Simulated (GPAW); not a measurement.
# ZnGaP (P-6m2) in GPAW: a series of runs, part 3 of 3

GPAW 26.7.0.

### Step 5. Relaxation of cell and atoms, PBE, target pressure 2 GPa, at which the enthalpy is minimised

Contents of run.py:

```python
from ase.filters import FrechetCellFilter
from ase.io import read, write
from ase.optimize import BFGS
from ase.units import GPa
from gpaw import GPAW, PW

atoms = read('ZnGaP.xyz')

calc = GPAW(mode=PW(600),
            xc='PBE',
            kpts={'size': (8, 8, 6), 'gamma': True},
            occupations={'name': 'fermi-dirac', 'width': 0.05},
            nbands=20,
            convergence={'density': 1e-05, 'forces': 0.0001},
            maxiter=150,
            txt='gpaw.txt')
atoms.calc = calc
opt = BFGS(FrechetCellFilter(atoms, scalar_pressure=2 * GPa), trajectory='relax.traj', logfile='-')
done = opt.run(fmax=0.02, steps=60)
calc.write('gs.gpw')
write('result.traj', atoms)
print('Converged:', done)
print('Cell:', atoms.cell.cellpar().round(4))
print('Volume:', round(atoms.get_volume(), 4))
print(atoms.get_scaled_positions().round(5))
```

Contents of ZnGaP.xyz:

```xyz
3
Lattice="4.0159417060 0.0000000000 0.0000000000 -2.0079708530 3.4779075375 0.0000000000 0.0000000000 0.0000000000 4.4042000000" Properties=species:S:1:pos:R:3 pbc="T T T"
Zn     0.0000000000      0.0000000000      2.2021000000
Ga     2.0079708532      1.1593025124      0.0000000000
P     -0.0000000002      2.3186050251      2.2021000000
```

Potentials or basis: GPAW PAW data sets (gpaw-data 1.2.1), pw.

On the command line:

```
OMP_NUM_THREADS=1 python run.py
```

gpaw.txt:

```text
__  _  _
 | _ |_)|_||  |
 |__||  | ||/\| - 26.7.0

Input parameters:
  mode=PW(ecut=600.0),
  convergence={'density': 1e-05, 'forces': 0.0001},
  kpts=MonkhorstPack(size=(8, 8, 6), gamma=True),
  maxiter=150,
  nbands=20,
  occupations=Occupations(name='fermi-dirac', width=0.05),
  xc=XC(name='PBE')

Diagonalizing LCAO Hamiltonian
Converting LCAO to pw mode

         P
       Zn

             Ga

Atoms  # Å, Bohr magnetons
|   | symbol |         x |        y |        z |    initial magnetic moments |
|---|--------|-----------|----------|----------|-----------------------------|
| 0 |     Zn |  0.000000 | 0.000000 | 2.202100 | ( 0.0000,  0.0000,  0.0000) |
| 1 |     Ga |  2.007971 | 1.159303 | 0.000000 | ( 0.0000,  0.0000,  0.0000) |
| 2 |      P | -0.000000 | 2.318605 | 2.202100 | ( 0.0000,  0.0000,  0.0000) |

Unit cell  # Å
| periodic |         x |        y |        z |  lengths |     angles |
|----------|-----------|----------|----------|----------|------------|
|      yes |  4.015942 | 0.000000 | 0.000000 | 4.015942 |  90.000000 |
|      yes | -2.007971 | 3.477908 | 0.000000 | 4.015942 |  90.000000 |
|      yes |  0.000000 | 0.000000 | 4.404200 | 4.404200 | 120.000000 |

Number of symmetries: 12
Symmetry operations  # r_c * U_cc + t_c -> r_c
|    | kind |            matrix            |
|----|------|------------------------------|
|  0 |  σ   |  1, 1, 0,  0,-1, 0,  0, 0, 1 |
|  1 |  C2  |  1, 1, 0,  0,-1, 0,  0, 0,-1 |
|  2 |  E   |  1, 0, 0,  0, 1, 0,  0, 0, 1 |
|  3 |  σ   |  1, 0, 0,  0, 1, 0,  0, 0,-1 |
|  4 |  C3  |  0, 1, 0, -1,-1, 0,  0, 0, 1 |
|  5 |  S3  |  0, 1, 0, -1,-1, 0,  0, 0,-1 |
|  6 |  σ   |  0,-1, 0, -1, 0, 0,  0, 0, 1 |
|  7 |  C2  |  0,-1, 0, -1, 0, 0,  0, 0,-1 |
|  8 |  σ   | -1, 0, 0,  1, 1, 0,  0, 0, 1 |
[... 218 lines left out ...]
No gap
No difference between direct/indirect transitions

Stress tensor  # eV/Ang^3
|         x |         y |        z |
|-----------|-----------|----------|
| -0.000034 |  0.000000 | 0.000000 |
| -0.000000 | -0.000034 | 0.000000 |
|  0.000000 |  0.000000 | 0.002199 |

Forces  # eV/Ang
|        x |        y |       z |
|----------|----------|---------|
|  0.00000 |  0.00000 | 0.00000 |  # Zn   0
| -0.00000 | -0.00000 | 0.00000 |  # Ga   1
| -0.00000 |  0.00000 | 0.00000 |  # P    2

Interpolating wave functions to new cell
[... 6 lines left out ...]
Atoms  # Å, Bohr magnetons
|   | symbol |         x |        y |        z |    initial magnetic moments |
|---|--------|-----------|----------|----------|-----------------------------|
| 0 |     Zn |  0.000000 | 0.000000 | 2.198945 | ( 0.0000,  0.0000,  0.0000) |
| 1 |     Ga |  2.005532 | 1.157894 | 0.000000 | ( 0.0000,  0.0000,  0.0000) |
| 2 |      P | -0.000000 | 2.315788 | 2.198945 | ( 0.0000,  0.0000,  0.0000) |

Unit cell  # Å
| periodic |         x |        y |        z |  lengths |     angles |
|----------|-----------|----------|----------|----------|------------|
|      yes |  4.011063 | 0.000000 | 0.000000 | 4.011063 |  90.000000 |
|      yes | -2.005532 | 3.473683 | 0.000000 | 4.011063 |  90.000000 |
|      yes |  0.000000 | 0.000000 | 4.397891 | 4.397891 | 120.000000 |

Number of symmetries: 12
Symmetry operations  # r_c * U_cc + t_c -> r_c
|    | kind |            matrix            |
|----|------|------------------------------|
|  0 |  σ   |  1, 1, 0,  0,-1, 0,  0, 0, 1 |
|  1 |  C2  |  1, 1, 0,  0,-1, 0,  0, 0,-1 |
|  2 |  E   |  1, 0, 0,  0, 1, 0,  0, 0, 1 |
[... 249 lines left out ...]
| 0 |     Zn |  0.000000 | 0.000000 | 2.167134 | ( 0.0000,  0.0000,  0.0000) |
| 1 |     Ga |  1.982954 | 1.144859 | 0.000000 | ( 0.0000,  0.0000,  0.0000) |
| 2 |      P | -0.000000 | 2.289718 | 2.167134 | ( 0.0000,  0.0000,  0.0000) |

Unit cell  # Å
| periodic |         x |        y |         z |  lengths |     angles |
|----------|-----------|----------|-----------|----------|------------|
|      yes |  3.965907 | 0.000000 | -0.000000 | 3.965907 |  90.000000 |
|      yes | -1.982954 | 3.434576 |  0.000000 | 3.965907 |  90.000000 |
|      yes |  0.000000 | 0.000000 |  4.334268 | 4.334268 | 120.000000 |

Number of symmetries: 12
Symmetry operations  # r_c * U_cc + t_c -> r_c
|    | kind |            matrix            |
|----|------|------------------------------|
|  0 |  σ   |  1, 1, 0,  0,-1, 0,  0, 0, 1 |
|  1 |  C2  |  1, 1, 0,  0,-1, 0,  0, 0,-1 |
|  2 |  E   |  1, 0, 0,  0, 1, 0,  0, 0, 1 |
|  3 |  σ   |  1, 0, 0,  0, 1, 0,  0, 0,-1 |
|  4 |  C3  |  0, 1, 0, -1,-1, 0,  0, 0, 1 |
|  5 |  S3  |  0, 1, 0, -1,-1, 0,  0, 0,-1 |
|  6 |  σ   |  0,-1, 0, -1, 0, 0,  0, 0, 1 |
|  7 |  C2  |  0,-1, 0, -1, 0, 0,  0, 0,-1 |
|  8 |  σ   | -1, 0, 0,  1, 1, 0,  0, 0, 1 |
[... 221 lines left out ...]
Stress tensor  # eV/Ang^3
|         x |         y |         z |
|-----------|-----------|-----------|
| -0.017125 | -0.000000 |  0.000000 |
| -0.000000 | -0.017125 |  0.000000 |
|  0.000000 |  0.000000 | -0.005095 |

Forces  # eV/Ang
|        x |        y |       z |
|----------|----------|---------|
|  0.00000 |  0.00000 | 0.00000 |  # Zn   0
| -0.00000 | -0.00000 | 0.00000 |  # Ga   1
|  0.00000 |  0.00000 | 0.00000 |  # P    2

Interpolating wave functions to new cell
[... 6 lines left out ...]
Atoms  # Å, Bohr magnetons
|   | symbol |         x |        y |        z |    initial magnetic moments |
|---|--------|-----------|----------|----------|-----------------------------|
| 0 |     Zn |  0.000000 | 0.000000 | 2.164885 | ( 0.0000,  0.0000,  0.0000) |
| 1 |     Ga |  1.983259 | 1.145035 | 0.000000 | ( 0.0000,  0.0000,  0.0000) |
| 2 |      P | -0.000000 | 2.290070 | 2.164885 | ( 0.0000,  0.0000,  0.0000) |

Unit cell  # Å
| periodic |         x |        y |         z |  lengths |     angles |
|----------|-----------|----------|-----------|----------|------------|
|      yes |  3.966517 | 0.000000 | -0.000000 | 3.966517 |  90.000000 |
|      yes | -1.983259 | 3.435105 |  0.000000 | 3.966517 |  90.000000 |
|      yes |  0.000000 | 0.000000 |  4.329770 | 4.329770 | 120.000000 |

Number of symmetries: 12
Symmetry operations  # r_c * U_cc + t_c -> r_c
|    | kind |            matrix            |
|----|------|------------------------------|
|  0 |  σ   |  1, 1, 0,  0,-1, 0,  0, 0, 1 |
|  1 |  C2  |  1, 1, 0,  0,-1, 0,  0, 0,-1 |
|  2 |  E   |  1, 0, 0,  0, 1, 0,  0, 0, 1 |
|  3 |  σ   |  1, 0, 0,  0, 1, 0,  0, 0,-1 |
|  4 |  C3  |  0, 1, 0, -1,-1, 0,  0, 0, 1 |
|  5 |  S3  |  0, 1, 0, -1,-1, 0,  0, 0,-1 |
|  6 |  σ   |  0,-1, 0, -1, 0, 0,  0, 0, 1 |
|  7 |  C2  |  0,-1, 0, -1, 0, 0,  0, 0,-1 |
|  8 |  σ   | -1, 0, 0,  1, 1, 0,  0, 0, 1 |
[... 219 lines left out ...]
Stress tensor  # eV/Ang^3
|         x |         y |         z |
|-----------|-----------|-----------|
| -0.017027 |  0.000000 |  0.000000 |
|  0.000000 | -0.017027 |  0.000000 |
|  0.000000 |  0.000000 | -0.005430 |

Forces  # eV/Ang
|        x |       y |       z |
|----------|---------|---------|
| -0.00000 | 0.00000 | 0.00000 |  # Zn   0
|  0.00000 | 0.00000 | 0.00000 |  # Ga   1
|  0.00000 | 0.00000 | 0.00000 |  # P    2

Interpolating wave functions to new cell

         P
       Zn

             Ga

Atoms  # Å, Bohr magnetons
|   | symbol |         x |         y |        z |    initial magnetic moments |
|---|--------|-----------|-----------|----------|-----------------------------|
| 0 |     Zn | -0.000000 | -0.000000 | 2.116529 | ( 0.0000,  0.0000,  0.0000) |
| 1 |     Ga |  1.993392 |  1.150885 | 0.000000 | ( 0.0000,  0.0000,  0.0000) |
| 2 |      P | -0.000000 |  2.301770 | 2.116529 | ( 0.0000,  0.0000,  0.0000) |

Unit cell  # Å
| periodic |         x |         y |         z |  lengths |     angles |
|----------|-----------|-----------|-----------|----------|------------|
|      yes |  3.986783 | -0.000000 |  0.000000 | 3.986783 |  90.000000 |
|      yes | -1.993392 |  3.452656 | -0.000000 | 3.986783 |  90.000000 |
|      yes |  0.000000 | -0.000000 |  4.233057 | 4.233057 | 120.000000 |

Number of symmetries: 12
Symmetry operations  # r_c * U_cc + t_c -> r_c
|    | kind |            matrix            |
|----|------|------------------------------|
|  0 |  σ   |  1, 1, 0,  0,-1, 0,  0, 0, 1 |
|  1 |  C2  |  1, 1, 0,  0,-1, 0,  0, 0,-1 |
|  2 |  E   |  1, 0, 0,  0, 1, 0,  0, 0, 1 |
|  3 |  σ   |  1, 0, 0,  0, 1, 0,  0, 0,-1 |
|  4 |  C3  |  0, 1, 0, -1,-1, 0,  0, 0, 1 |
|  5 |  S3  |  0, 1, 0, -1,-1, 0,  0, 0,-1 |
|  6 |  σ   |  0,-1, 0, -1, 0, 0,  0, 0, 1 |
|  7 |  C2  |  0,-1, 0, -1, 0, 0,  0, 0,-1 |
|  8 |  σ   | -1, 0, 0,  1, 1, 0,  0, 0, 1 |
[... 220 lines left out ...]
Stress tensor  # eV/Ang^3
|         x |         y |         z |
|-----------|-----------|-----------|
| -0.012877 |  0.000000 |  0.000000 |
|  0.000000 | -0.012877 |  0.000000 |
|  0.000000 |  0.000000 | -0.012558 |

Forces  # eV/Ang
|        x |       y |       z |
|----------|---------|---------|
| -0.00000 | 0.00000 | 0.00000 |  # Zn   0
|  0.00000 | 0.00000 | 0.00000 |  # Ga   1
|  0.00000 | 0.00000 | 0.00000 |  # P    2

# Writing to gs.gpw (mode='')
```

Run time: 2.5 min. Hardware: 1 thread of Arm Neoverse V1, shared host; peak memory 0.26 GiB.

Results:

| Quantity | Value |
| --- | --- |
| Free energy | -9.3112 eV |
| Relaxed volume | 19.42 Å³/atom |
| Relaxed cell | a = 3.987 Å, b = 3.987 Å, c = 4.233 Å, α = 90.00°, β = 90.00°, γ = 120.00° |
| Space group after relaxing (to 0.05 Å) | P-6m2 (No. 187) |
| Energy change on relaxing (the enthalpy is what falls) | +5.9 meV/atom |
| Ionic steps | 5 |
| Pressure after relaxing | 2.0 GPa |
| Band gap on the k mesh | none (metal or under the smearing width) |

Step by step:
```tsv
step	energy change (eV)	largest force (eV/Å)	pressure (GPa)	volume (Å³)
1	0.0000	0.0000	-0.11	61.51
2	0.0001	0.0000	0.09	61.28
3	0.0148	0.0000	2.10	59.04
4	0.0148	0.0000	2.11	58.99
5	0.0176	0.0000	2.05	58.27
```

Final structure:
```
Zn Ga P
1.0
     3.98678    0.00000    0.00000
    -1.99339    3.45266    0.00000
     0.00000    0.00000    4.23306
Zn Ga P
1 1 1
Direct
  0.00000 0.00000 0.50000
  0.66667 0.33333 0.00000
  0.33333 0.66667 0.50000
```

Levels at points of the mesh, in eV from the Fermi level:
| k point | band 7 | band 8 | band 9 | band 10 | band 11 | band 12 | band 13 | band 14 |
| --- | --- | --- | --- | --- | --- | --- | --- | --- |
| (0.00, 0.00, 0.00) | -3.74 | -2.95 | -0.79 | -0.79 | 2.10 | 2.28 | 2.28 | 5.56 |
| (0.00, 0.00, 0.50) | -7.19 | -0.56 | -0.56 | 0.96 | 1.72 | 4.11 | 4.11 | 4.33 |
| (0.50, 0.50, 0.00) | -6.83 | -2.88 | -2.45 | -0.80 | 1.57 | 1.67 | 2.74 | 4.99 |
| (0.50, 0.50, 0.50) | -5.79 | -4.68 | -3.49 | -2.27 | 0.98 | 1.96 | 2.47 | 7.27 |

Caveat: the data sets keep Ga 3d, Li 1s and Be 1s frozen, and some such compounds lay over 1.5 % in volume off other programs; the real-space grid changes only in steps as the cell moves.

### Step 6. Overview

```csv
level,potentials or basis,cell,target pressure,gap on the mesh (eV),pressure (GPa),relaxed volume (Å³/atom)
PBEsol,"PAW data sets generated in the run's folder for this functional, pw",relaxed,-,none,0.0,18.96
PBEsol+D3(BJ),"PAW data sets generated in the run's folder for this functional, pw",relaxed,-,none,0.0,17.90
PBE,"GPAW PAW data sets (gpaw-data 1.2.1), pw",relaxed,-,none,0.1,20.36
PBE,"GPAW PAW data sets (gpaw-data 1.2.1), pw",relaxed to 2 GPa,2 GPa,none,2.0,-
```

Alike in all rows: task relaxation of cell and atoms; no spin polarisation; k mesh 8 × 8 × 6; cutoff (eV) 600; smearing fermi-dirac 0.05 eV.

Caveats: the data sets keep Ga 3d, Li 1s and Be 1s frozen, and some such compounds lay over 1.5 % in volume off other programs; the real-space grid changes only in steps as the cell moves; pairwise dispersion overbinds metals, which lowers pressure and volume (some runs).

Total energies depend on the potentials used, so only differences within one code and one set of settings carry meaning.
